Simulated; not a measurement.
# C4H13FN2Si: molecular dynamics, part 2 of 2

Aim: follow the molecule's vibrations and see whether its bonds hold. The start is relaxed first. Runs: 118 steps of 1 fs under a Langevin thermostat at 500 K; 149 steps of 0.5 fs under a Langevin thermostat at 2000 K. SMILES of the start: CN(C)[SiH](F)N(C)C.

RKS B3LYP-D4/6-31G. The steps go on from the part before.

### 6 What the atoms did

One step in 9; energies are changes from step 0:

| time (fs) | T (K) | potential energy change (meV/atom) |
| --- | --- | --- |
| 0.0 | 476 | 0.0 |
| 9.0 | 244 | 29.9 |
| 18.0 | 172 | 37.7 |
| 27.0 | 212 | 30.4 |
| 36.0 | 183 | 36.0 |
| 45.0 | 247 | 29.1 |
| 54.0 | 276 | 23.1 |
| 63.0 | 178 | 33.8 |
| 72.0 | 162 | 37.7 |
| 81.0 | 219 | 32.3 |
| 90.0 | 203 | 33.1 |
| 99.0 | 258 | 24.7 |
| 108.0 | 256 | 26.1 |
| 117.0 | 218 | 33.1 |
| 118.0 | 221 | 32.3 |

time (fs), T (K) and a bar:
```
      0.0        476 ##############################
      5.0        297 ##############
     10.0        316 ###############
     15.0        261 ##########
     21.0        254 #########
     26.0        216 ######
     31.0        204 #####
     36.0        183 ###
     41.0        185 ###
     46.0        203 #####
     51.0        185 ###
     56.0        204 #####
     62.0        151 
     67.0        193 ####
     72.0        162 #
     77.0        238 ########
     82.0        189 ###
     87.0        251 #########
     92.0        172 ##
     97.0        261 ##########
    103.0        207 #####
    108.0        256 ##########
    113.0        245 #########
    118.0        221 ######
```

### 7 Positions and forces

Extended XYZ, with forces in eV/Å:

```xyz
21
time_fs=24.0 T=200 dE=0.6921
Si    0.391    0.430    0.454   -0.140    0.475   -0.927
F     0.843    1.417    1.737    0.437    0.044    0.881
N     1.704   -0.097   -0.607   -0.865   -0.381    0.186
C     1.979   -1.564   -0.887   -4.045    1.686    1.792
H     1.618   -2.182   -0.015    0.247    0.584   -0.868
H     1.404   -1.792   -1.777    0.037   -0.668   -0.417
H     2.968   -1.721   -1.006    3.564   -0.564   -0.553
C     2.151    0.842   -1.645    1.129   -0.025    0.242
H     1.993    0.420   -2.621   -0.102   -0.495   -0.873
H     1.600    1.780   -1.651   -0.032    0.071    0.496
H     3.237    1.061   -1.562   -0.391   -0.031    0.059
N    -0.563    1.691   -0.401    0.288   -0.068    0.756
C    -1.070    1.507   -1.736   -0.945   -1.591   -0.527
H    -0.837    0.459   -2.032    0.095    0.545   -0.302
H    -2.202    1.543   -1.813    0.888    0.322    0.234
H    -0.638    2.198   -2.470   -0.038    0.090   -0.045
C    -1.100    2.898    0.252   -0.719   -1.223    1.310
H    -0.943    3.772   -0.356    0.054    0.568   -0.379
H    -2.185    2.718    0.431    0.169    0.524   -0.324
H    -0.689    3.058    1.265    0.277   -0.102   -0.605
H    -0.230   -0.814    1.064    0.090    0.237   -0.135
21
time_fs=47.0 T=213 dE=0.7246
Si    0.415    0.499    0.459    0.560   -0.843    0.508
F     0.812    1.440    1.869    0.182   -0.597   -0.699
N     1.633   -0.096   -0.675   -0.878    0.252    1.647
C     1.895   -1.516   -0.981   -2.396    0.734    2.064
H     1.861   -2.171   -0.081   -0.247    0.478   -0.511
H     1.127   -1.774   -1.696    0.006   -0.965   -0.531
H     2.845   -1.556   -1.360    2.596   -0.529   -1.327
C     2.171    0.811   -1.636    0.883    1.156   -0.627
H     1.868    0.540   -2.632   -0.129   -0.451   -0.968
H     1.782    1.841   -1.544    0.267   -0.310    0.514
H     3.280    0.833   -1.629   -0.257    0.121    0.083
N    -0.587    1.597   -0.400   -0.346    1.984    0.614
C    -1.014    1.446   -1.770   -0.848   -0.981   -0.408
H    -0.902    0.382   -2.056    0.294    0.406   -0.222
H    -2.119    1.616   -1.886    0.746    0.264    0.148
H    -0.454    2.094   -2.470   -0.229   -0.138    0.038
C    -1.094    2.842    0.255   -1.081   -1.235    0.972
H    -0.957    3.698   -0.396   -0.203    0.283   -0.165
H    -2.166    2.650    0.547    0.441    0.633   -0.769
H    -0.644    3.040    1.239    0.523   -0.168   -0.529
H    -0.234   -0.732    1.008    0.115   -0.095    0.170
21
time_fs=71.0 T=175 dE=0.7524
Si    0.410    0.494    0.513    0.655   -0.897   -1.406
F     0.860    1.357    1.902    0.324    0.364    0.000
N     1.530   -0.067   -0.788   -0.405    1.125    1.573
C     1.771   -1.498   -0.970    1.836    1.404   -1.181
H     1.756   -2.017   -0.043   -0.321   -0.673    0.894
H     1.020   -1.855   -1.672    0.294   -0.807   -0.326
H     2.849   -1.548   -1.348   -1.408   -0.660    0.043
C     2.275    0.832   -1.675   -0.805    0.312   -1.088
H     1.890    0.856   -2.731    0.054   -0.534    0.472
H     2.187    1.891   -1.412    0.062   -0.147    0.651
H     3.328    0.555   -1.750    0.238   -0.017    0.242
N    -0.600    1.597   -0.392   -1.099    1.422    0.316
C    -0.964    1.349   -1.818    0.133    0.335    0.423
H    -0.857    0.290   -2.064    0.422    0.017   -0.019
H    -2.022    1.555   -1.992   -0.184    0.314    0.139
H    -0.367    1.974   -2.527   -0.246   -0.397    0.421
C    -1.185    2.860    0.243    0.343   -1.007   -0.163
H    -0.907    3.752   -0.364   -0.497   -0.493    0.303
H    -2.263    2.773    0.486    0.053    0.105   -1.000
H    -0.783    2.976    1.246    0.725    0.051    0.013
H    -0.003   -0.801    1.187   -0.171    0.184   -0.310
21
time_fs=94.0 T=153 dE=0.7893
Si    0.394    0.479    0.452    0.201   -0.146    0.684
F     0.965    1.302    1.844   -0.009   -0.240   -0.309
N     1.529   -0.094   -0.748   -0.420    2.076    0.508
C     1.682   -1.510   -0.968    2.616    0.753   -0.596
H     1.446   -2.013   -0.059   -0.309   -0.816    0.630
H     1.028   -1.826   -1.784    0.454   -0.581   -0.315
H     2.833   -1.614   -1.133   -1.954   -0.755   -0.281
C     2.266    0.833   -1.619   -0.368   -0.508   -1.828
H     1.857    0.941   -2.685    0.050   -0.592    1.055
H     2.292    1.867   -1.304   -0.050    0.182    0.847
H     3.287    0.470   -1.763    0.249    0.063    0.214
N    -0.640    1.617   -0.312   -0.930    0.468   -0.905
C    -0.948    1.350   -1.690    0.428   -0.566   -1.555
H    -0.717    0.307   -1.949    0.082    0.150   -0.127
H    -2.004    1.479   -1.926   -0.321    0.213    0.132
H    -0.359    2.004   -2.373   -0.300   -0.207    0.112
C    -1.277    2.832    0.114    1.243    0.901    1.619
H    -0.822    3.732   -0.387   -0.677   -0.558    0.172
H    -2.362    2.829    0.090   -0.434   -0.094   -0.799
H    -1.080    2.929    1.177    0.325    0.401    0.422
H    -0.288   -0.764    0.910    0.126   -0.144    0.321
21
time_fs=118.0 T=221 dE=0.6785
Si    0.348    0.478    0.483   -0.323   -0.243   -0.441
F     1.109    1.267    1.776   -0.187    0.429    0.057
N     1.560   -0.171   -0.630   -0.799    2.074   -0.781
C     1.674   -1.580   -1.019   -0.333    0.292    1.344
H     1.041   -2.135   -0.245    0.912    0.157   -1.308
H     1.322   -1.735   -2.061    0.089   -0.248    0.429
H     2.743   -1.838   -0.911   -0.369   -0.504   -0.224
C     2.217    0.815   -1.534    0.924   -1.348   -1.882
H     1.871    0.783   -2.627   -0.176   -0.274    1.193
H     2.166    1.864   -1.280   -0.334    0.163    0.813
H     3.293    0.550   -1.638   -0.274    0.166    0.340
N    -0.716    1.676   -0.367   -0.541   -0.768   -0.787
C    -1.093    1.356   -1.792    1.443   -0.155    0.595
H    -0.649    0.385   -2.021   -0.069   -0.114   -0.207
H    -2.149    1.301   -2.035   -0.529    0.102    0.535
H    -0.633    2.074   -2.479    0.009    0.213   -0.027
C    -1.347    2.895    0.153    2.182    0.460    1.209
H    -0.895    3.825   -0.281   -0.198   -0.562    0.085
H    -2.403    2.966    0.022   -1.118   -0.358   -0.329
H    -1.139    2.933    1.244   -0.171    0.155   -0.443
H    -0.223   -0.777    1.134   -0.136    0.363   -0.170
```

Reading of run 1. Against a set 500 K the second half averages 214 K with a spread of 33 K; 31 meV/atom has gone into potential energy, and a thermostat that acts over some 1000 fs has not made it up in 118 fs. No bond forms or breaks.

### 8 Run 2

149 steps of 0.5 fs under a Langevin thermostat at 2000 K, starting from the last frame of an earlier run, with new velocities. H is given a mass of 2.014 u.

input.yaml

```yaml
crystal:
  periodic: [false, false, false]
  atoms:
    - { symbol: Si, position_ang: [0.348162, 0.477663, 0.483511] }
    - { symbol: F, position_ang: [1.108562, 1.266641, 1.776005] }
    - { symbol: "N", position_ang: [1.560095, -0.171354, -0.630056] }
    - { symbol: C, position_ang: [1.6738, -1.58014, -1.018888] }
    - { symbol: H, position_ang: [1.04101, -2.134959, -0.245084] }
    - { symbol: H, position_ang: [1.322165, -1.734787, -2.060596] }
    - { symbol: H, position_ang: [2.743032, -1.837646, -0.911244] }
    - { symbol: C, position_ang: [2.217402, 0.814736, -1.533969] }
    - { symbol: H, position_ang: [1.870542, 0.782677, -2.627449] }
    - { symbol: H, position_ang: [2.165908, 1.864026, -1.279947] }
    - { symbol: H, position_ang: [3.293257, 0.549703, -1.638066] }
    - { symbol: "N", position_ang: [-0.715982, 1.676422, -0.367067] }
    - { symbol: C, position_ang: [-1.092822, 1.35607, -1.791618] }
    - { symbol: H, position_ang: [-0.648561, 0.384904, -2.02073] }
    - { symbol: H, position_ang: [-2.148893, 1.301326, -2.035131] }
    - { symbol: H, position_ang: [-0.63296, 2.074267, -2.479516] }
    - { symbol: C, position_ang: [-1.347523, 2.894861, 0.152911] }
    - { symbol: H, position_ang: [-0.894658, 3.824659, -0.281151] }
    - { symbol: H, position_ang: [-2.402986, 2.966282, 0.022239] }
    - { symbol: H, position_ang: [-1.138924, 2.933427, 1.243771] }
    - { symbol: H, position_ang: [-0.22279, -0.776955, 1.133603] }
basis:
  gaussian: { orbitals: "6-31G" }
hamiltonian:
  xc: b3lyp
  dispersion: d4
md:
  timestep: 0.5
  n_steps: 149
  ensemble: nvt_langevin
  temperature: 2000.0
  initial_velocities: maxwell_boltzmann
  seed: 837444
  friction: 0.01
  masses: [{ species: H, mass: 2.014 }]
```

Run with:

```console
$ dft run input.yaml --threads 2 --pin off --max-ram 3072MiB --backend cpu --events-out ev --progress --plain --runs-dir out
```

Standard output (excerpt; [...] marks lines left out):

```text
Warning: RAYON_NUM_THREADS=2 ignored (pool sized by the plan → 2); use --threads N
[...]
Functional definition: B3LYP
[...]
1533 factors; integrals over basis functions are off by at most 1.5e-4 eV
[...]
mean field -17932.69469920 eV, -659.0143749785 hartree, gradient 2.5e-5 eV, S^2 0.000000; 0 other end points of the search recorded, 0 dependent functions left out
[...]
reference -17932.69497726 eV, -659.0143851972 hartree; 37, 37 occupied and 65, 65 virtual orbitals, 1533 factors
md step     0: t =     0.00 fs  T =  1904.8 K  F+E_penalty+E_count = -17933.52129228 eV  E_kin = 5.170400 eV  (27 SCF iters)
[...]
md step    18: t =     9.00 fs  T =   959.3 K  F+E_penalty+E_count = -17931.32412921 eV  E_kin = 2.603855 eV  (25 SCF iters, 3 dispersion substeps)
[...]
md step    36: t =    18.00 fs  T =  1111.6 K  F+E_penalty+E_count = -17931.85315290 eV  E_kin = 3.017488 eV  (25 SCF iters, 3 dispersion substeps)
[...]
md step    54: t =    27.00 fs  T =  1048.2 K  F+E_penalty+E_count = -17931.30655964 eV  E_kin = 2.845302 eV  (26 SCF iters, 3 dispersion substeps)
[...]
md step    71: t =    35.50 fs  T =  1195.4 K  F+E_penalty+E_count = -17931.76371655 eV  E_kin = 3.244753 eV  (26 SCF iters, 3 dispersion substeps)
md step    72: t =    36.00 fs  T =  1221.9 K  F+E_penalty+E_count = -17931.81473382 eV  E_kin = 3.316820 eV  (25 SCF iters, 3 dispersion substeps)
```

### 9 The log goes on: dynamics from the last frame of an earlier run

The log, continued (excerpt; [...] marks lines left out):

```text
md step    73: t =    36.50 fs  T =  1229.8 K  F+E_penalty+E_count = -17931.85718437 eV  E_kin = 3.338244 eV  (25 SCF iters, 3 dispersion substeps)
[...]
md step    92: t =    46.00 fs  T =  1123.9 K  F+E_penalty+E_count = -17931.62662924 eV  E_kin = 3.050890 eV  (26 SCF iters, 3 dispersion substeps)
[...]
md step   111: t =    55.50 fs  T =  1278.8 K  F+E_penalty+E_count = -17931.50494223 eV  E_kin = 3.471206 eV  (28 SCF iters, 3 dispersion substeps)
[...]
md step   130: t =    65.00 fs  T =  1247.5 K  F+E_penalty+E_count = -17930.35606761 eV  E_kin = 3.386260 eV  (26 SCF iters, 3 dispersion substeps)
[...]
md step   148: t =    74.00 fs  T =  1492.1 K  F+E_penalty+E_count = -17930.71549526 eV  E_kin = 4.050245 eV  (25 SCF iters, 3 dispersion substeps)
[...]
Atom 11 at    -0.651248     1.636448    -0.367696 Å, force     0.962263    -1.487709    -0.102249 eV/Å
Atom 12 at    -1.409203     0.810213    -1.254060 Å, force    -2.783376     2.124566    -1.747017 eV/Å
Atom 13 at    -0.832094     0.011039    -1.582520 Å, force     0.748094    -1.726701    -0.573340 eV/Å
Atom 14 at    -2.369319     0.466964    -0.826861 Å, force     0.091029    -0.140512    -0.058218 eV/Å
Atom 15 at    -1.665615     1.350411    -2.227223 Å, force     0.190859    -0.331886     1.070238 eV/Å
Atom 16 at    -0.954578     2.948093    -0.173224 Å, force    -6.298363    -0.938181     3.915685 eV/Å
Atom 17 at    -1.656719     3.214879    -0.936495 Å, force    -1.369412     0.385948    -0.147812 eV/Å
Atom 18 at    -1.426427     3.175342     0.988501 Å, force     0.488440    -0.434447    -2.814220 eV/Å
Atom 19 at    -0.332428     3.681443    -0.245104 Å, force     5.476265     4.009698    -0.419847 eV/Å
Atom 20 at    -0.438334    -0.631756     0.858356 Å, force     0.857748     0.540391     0.371624 eV/Å
Dipole moment:    -0.095387    -0.358698    -0.390200 e Å
```

Wall time 32 min (2 threads of Intel Xeon at 2.50GHz (Skylake/Cascade Lake), shared host); peak memory 0.34 GiB.

### 10 Frames and traces

One step in 11; energies are changes from step 0:

| time (fs) | T (K) | potential energy change (meV/atom) |
| --- | --- | --- |
| 0.0 | 1905 | 0.0 |
| 5.5 | 890 | 109.7 |
| 11.0 | 750 | 113.6 |
| 16.5 | 1367 | 57.3 |
| 22.0 | 919 | 105.2 |
| 27.5 | 1082 | 100.1 |
| 33.0 | 1213 | 86.3 |
| 38.5 | 1227 | 77.5 |
| 44.0 | 1029 | 89.1 |
| 49.5 | 1155 | 105.7 |
| 55.0 | 1292 | 91.2 |
| 60.5 | 1375 | 113.1 |
| 66.0 | 1346 | 135.1 |
| 71.5 | 1498 | 120.5 |
| 74.5 | 1482 | 138.8 |

time (fs), T (K) and a bar:
```
      0.0       1905 ##############################
      3.0       1150 #######
      6.5        943 #
      9.5        906 
     13.0       1152 #######
     16.0       1428 ################
     19.5        985 ##
     22.5        954 #
     26.0        978 ##
     29.0       1218 #########
     32.5       1241 ##########
     35.5       1195 #########
     39.0       1213 #########
     42.0        946 #
     45.5       1139 #######
     48.5       1072 #####
     52.0       1276 ###########
     55.0       1292 ############
     58.5       1140 #######
     61.5       1324 #############
     65.0       1247 ##########
     68.0       1417 ###############
     71.5       1498 ##################
     74.5       1482 #################
```

### 11 Positions and forces

Extended XYZ, with forces in eV/Å:

```xyz
21
time_fs=15.0 T=1597 dE=0.8665
Si    0.404    0.549    0.447   -0.863   -0.573    1.262
F     1.159    1.293    1.824   -0.327    0.030   -1.088
N     1.522   -0.240   -0.639    0.113    0.000   -0.730
C     1.611   -1.594   -1.225   -1.357   -2.293    1.072
H     0.868   -2.382   -0.704    1.494    1.892   -0.780
H     1.197   -1.484   -2.270    0.846   -0.583    0.547
H     2.658   -2.150   -1.187   -1.788    1.595   -0.215
C     2.215    0.725   -1.533   -0.620    0.090    0.529
H     1.875    0.512   -2.575    0.941    0.258    0.367
H     1.882    1.745   -1.280    0.168   -0.081   -0.174
H     3.268    0.639   -1.275    0.425    0.151   -0.992
N    -0.756    1.608   -0.358    0.382    0.508    0.509
C    -1.200    1.273   -1.708    0.791    0.641   -0.586
H    -0.663    0.365   -2.054   -0.463    0.426   -0.028
H    -2.281    1.153   -1.805   -0.219   -0.371    0.305
H    -0.966    2.132   -2.393    0.117   -0.584    0.090
C    -1.284    2.913    0.102    2.690   -0.509    0.564
H    -0.897    3.590   -0.639   -0.384    1.229   -0.301
H    -2.315    2.890    0.181   -2.553    0.019   -0.427
H    -0.973    3.276    1.107    0.528   -0.692   -0.512
H    -0.538   -0.385    1.047    0.079   -1.152    0.587
21
time_fs=30.0 T=1378 dE=1.4384
Si    0.384    0.548    0.511   -0.617   -1.136   -0.495
F     1.196    1.379    1.812   -0.525   -0.207   -1.260
N     1.434   -0.262   -0.716    0.607    1.172   -1.011
C     1.429   -1.554   -1.424    0.260   -1.884    0.658
H     0.736   -2.324   -0.834    1.672    1.410   -1.360
H     1.113   -1.524   -2.549   -0.019    0.393    1.810
H     2.549   -1.918   -1.497   -2.043    0.156    0.447
C     2.249    0.718   -1.481   -0.740   -1.161   -2.507
H     2.150    0.556   -2.609   -1.287    0.374    0.811
H     1.922    1.699   -1.238    0.102    1.164    0.070
H     3.311    0.620   -1.574    1.312   -0.229    1.800
N    -0.755    1.618   -0.380    1.008   -0.182   -1.317
C    -1.319    1.262   -1.709    0.705   -1.924    0.979
H    -0.828    0.394   -2.191    0.003    0.254    0.425
H    -2.336    0.966   -1.482   -0.778    0.112   -0.673
H    -1.235    2.083   -2.397   -0.170    0.649   -0.352
C    -1.176    2.954   -0.047    0.314    0.799    1.550
H    -1.250    3.668   -0.872    1.113   -0.088   -0.766
H    -2.294    3.011    0.198    1.345   -0.245    1.258
H    -0.307    3.277    0.639   -2.373    0.505   -0.140
H    -0.337   -0.579    1.195    0.112    0.068    0.072
21
time_fs=44.5 T=1069 dE=1.8236
Si    0.406    0.445    0.521    0.275    2.810   -2.463
F     1.279    1.446    1.665   -0.799   -0.761   -0.897
N     1.378   -0.143   -0.837    0.567   -0.221   -0.288
C     1.295   -1.521   -1.460    0.842   -1.266    1.099
H     0.848   -2.293   -0.688    0.470    1.615   -1.362
H     0.650   -1.548   -2.419    1.068    0.092    1.273
H     2.375   -2.002   -1.662   -2.121    1.306    0.097
C     2.384    0.800   -1.549   -2.807   -1.991    0.054
H     2.057    0.718   -2.595    1.201    0.034   -0.108
H     2.400    1.823   -1.281   -1.048    1.277    0.708
H     3.304    0.453   -1.186    1.930   -0.898   -0.722
N    -0.669    1.699   -0.515    2.011   -2.265    1.830
C    -1.403    1.102   -1.635    0.224    0.348   -0.326
H    -0.828    0.196   -1.941   -0.609    0.748   -0.293
H    -2.478    0.868   -1.524    0.093   -0.447    0.885
H    -1.495    1.887   -2.407    0.713   -0.372   -0.455
C    -1.067    3.012   -0.119   -1.662    0.622    2.334
H    -1.241    3.597   -1.035   -1.214   -0.123    0.289
H    -1.853    2.910    0.750   -0.144    0.727   -2.185
H    -0.442    3.717    0.432    1.699   -0.764   -0.045
H     0.007   -0.772    1.212   -0.687   -0.471    0.574
21
time_fs=59.5 T=1250 dE=2.4546
Si    0.417    0.419    0.465    0.033    3.295   -1.452
F     1.363    1.422    1.440    0.100    0.043    0.677
N     1.369   -0.038   -0.930    0.802   -1.149    0.837
C     1.262   -1.398   -1.251   -3.529   -2.517   -2.030
H     0.646   -1.903   -0.391    1.867   -0.177   -1.364
H     0.453   -1.464   -2.095    1.121   -0.438    0.615
H     2.140   -1.918   -1.732   -0.414    0.326    1.361
C     2.468    0.690   -1.476    0.471   -0.762   -0.069
H     2.625    0.931   -2.495   -1.969    0.609   -2.126
H     2.438    1.563   -0.934    1.062    2.410    1.119
H     3.397    0.147   -1.474    0.984   -0.664    1.745
N    -0.569    1.650   -0.449   -2.299    0.392   -0.449
C    -1.408    0.919   -1.526   -0.427    0.859    1.077
H    -0.904   -0.035   -1.715   -0.036    0.325   -0.644
H    -2.392    0.650   -1.085    0.076    0.173   -0.310
H    -1.623    1.522   -2.471    0.763   -0.634    1.161
C    -1.072    3.108   -0.113   -3.341   -4.106    1.898
H    -1.671    3.445   -0.924    0.043    0.407   -1.199
H    -1.853    3.270    0.808    2.089   -0.766   -1.557
H    -0.172    3.542    0.019    2.653    2.532    0.703
H    -0.103   -0.728    1.254   -0.050   -0.159    0.009
21
time_fs=74.5 T=1482 dE=2.9141
Si    0.436    0.538    0.349    1.254    0.838    0.830
F     1.546    1.458    1.285   -0.671   -0.304    0.529
N     1.457   -0.006   -0.918   -1.207   -1.896    0.922
C     1.040   -1.419   -1.249    2.747   -0.540   -0.712
H     0.836   -2.034   -0.351   -1.531    0.810   -0.075
H     0.353   -1.577   -2.146    0.718    0.203    1.294
H     1.972   -1.988   -1.375    0.401    0.093   -1.440
C     2.682    0.716   -1.424   -0.776   -3.372    2.277
H     2.340    1.129   -2.338    0.995    0.784   -1.162
H     3.105    1.340   -0.632   -0.717    0.760   -0.362
H     3.384   -0.142   -1.357    0.424    0.622   -1.597
N    -0.651    1.636   -0.368    0.962   -1.488   -0.102
C    -1.409    0.810   -1.254   -2.783    2.125   -1.747
H    -0.832    0.011   -1.583    0.748   -1.727   -0.573
H    -2.369    0.467   -0.827    0.091   -0.141   -0.058
H    -1.666    1.350   -2.227    0.191   -0.332    1.070
C    -0.955    2.948   -0.173   -6.298   -0.938    3.916
H    -1.657    3.215   -0.936   -1.369    0.386   -0.148
H    -1.426    3.175    0.989    0.488   -0.434   -2.814
H    -0.332    3.681   -0.245    5.476    4.010   -0.420
H    -0.438   -0.632    0.858    0.858    0.540    0.372
```

On run 2: Against a set 2000 K the second half averages 1241 K, going from 1261 to 1482 K over that half; 110 meV/atom has gone into potential energy, and a thermostat that acts over some 100 fs has not made it up in 74 fs. The bonds all hold.

### 12 Outcome

What follows sums up all 2 parts.

| quantity | value |
| --- | --- |
| relaxation of the start | 25 moves, 2.063 eV lower |
| run 1: length | 118 steps of 1 fs |
| run 1: temperature, first and last step | 476 and 221 K |
| run 1: temperature, second half | mean 214 K, from 150 to 266 K |
| run 1: potential energy, second half | +31 meV/atom from this run's first step |
| run 1: bonds formed or broken | 0 |
| run 2: length | 149 steps of 0.5 fs |
| run 2: temperature, first and last step | 1905 and 1482 K |
| run 2: temperature, second half | mean 1241 K, from 893 to 1579 K |
| run 2: potential energy, second half | +110 meV/atom from this run's first step |
| run 2: bonds formed or broken | 0 |

**Reading.** Mean temperatures of the second halves: 214 K, 1241 K. No bond formed or broke in any run. Averages from a run of 74 fs with 21 atoms are rough. The nuclei move classically, without zero-point motion, which matters most for hydrogen. The basis is very small, so the numbers are rough.
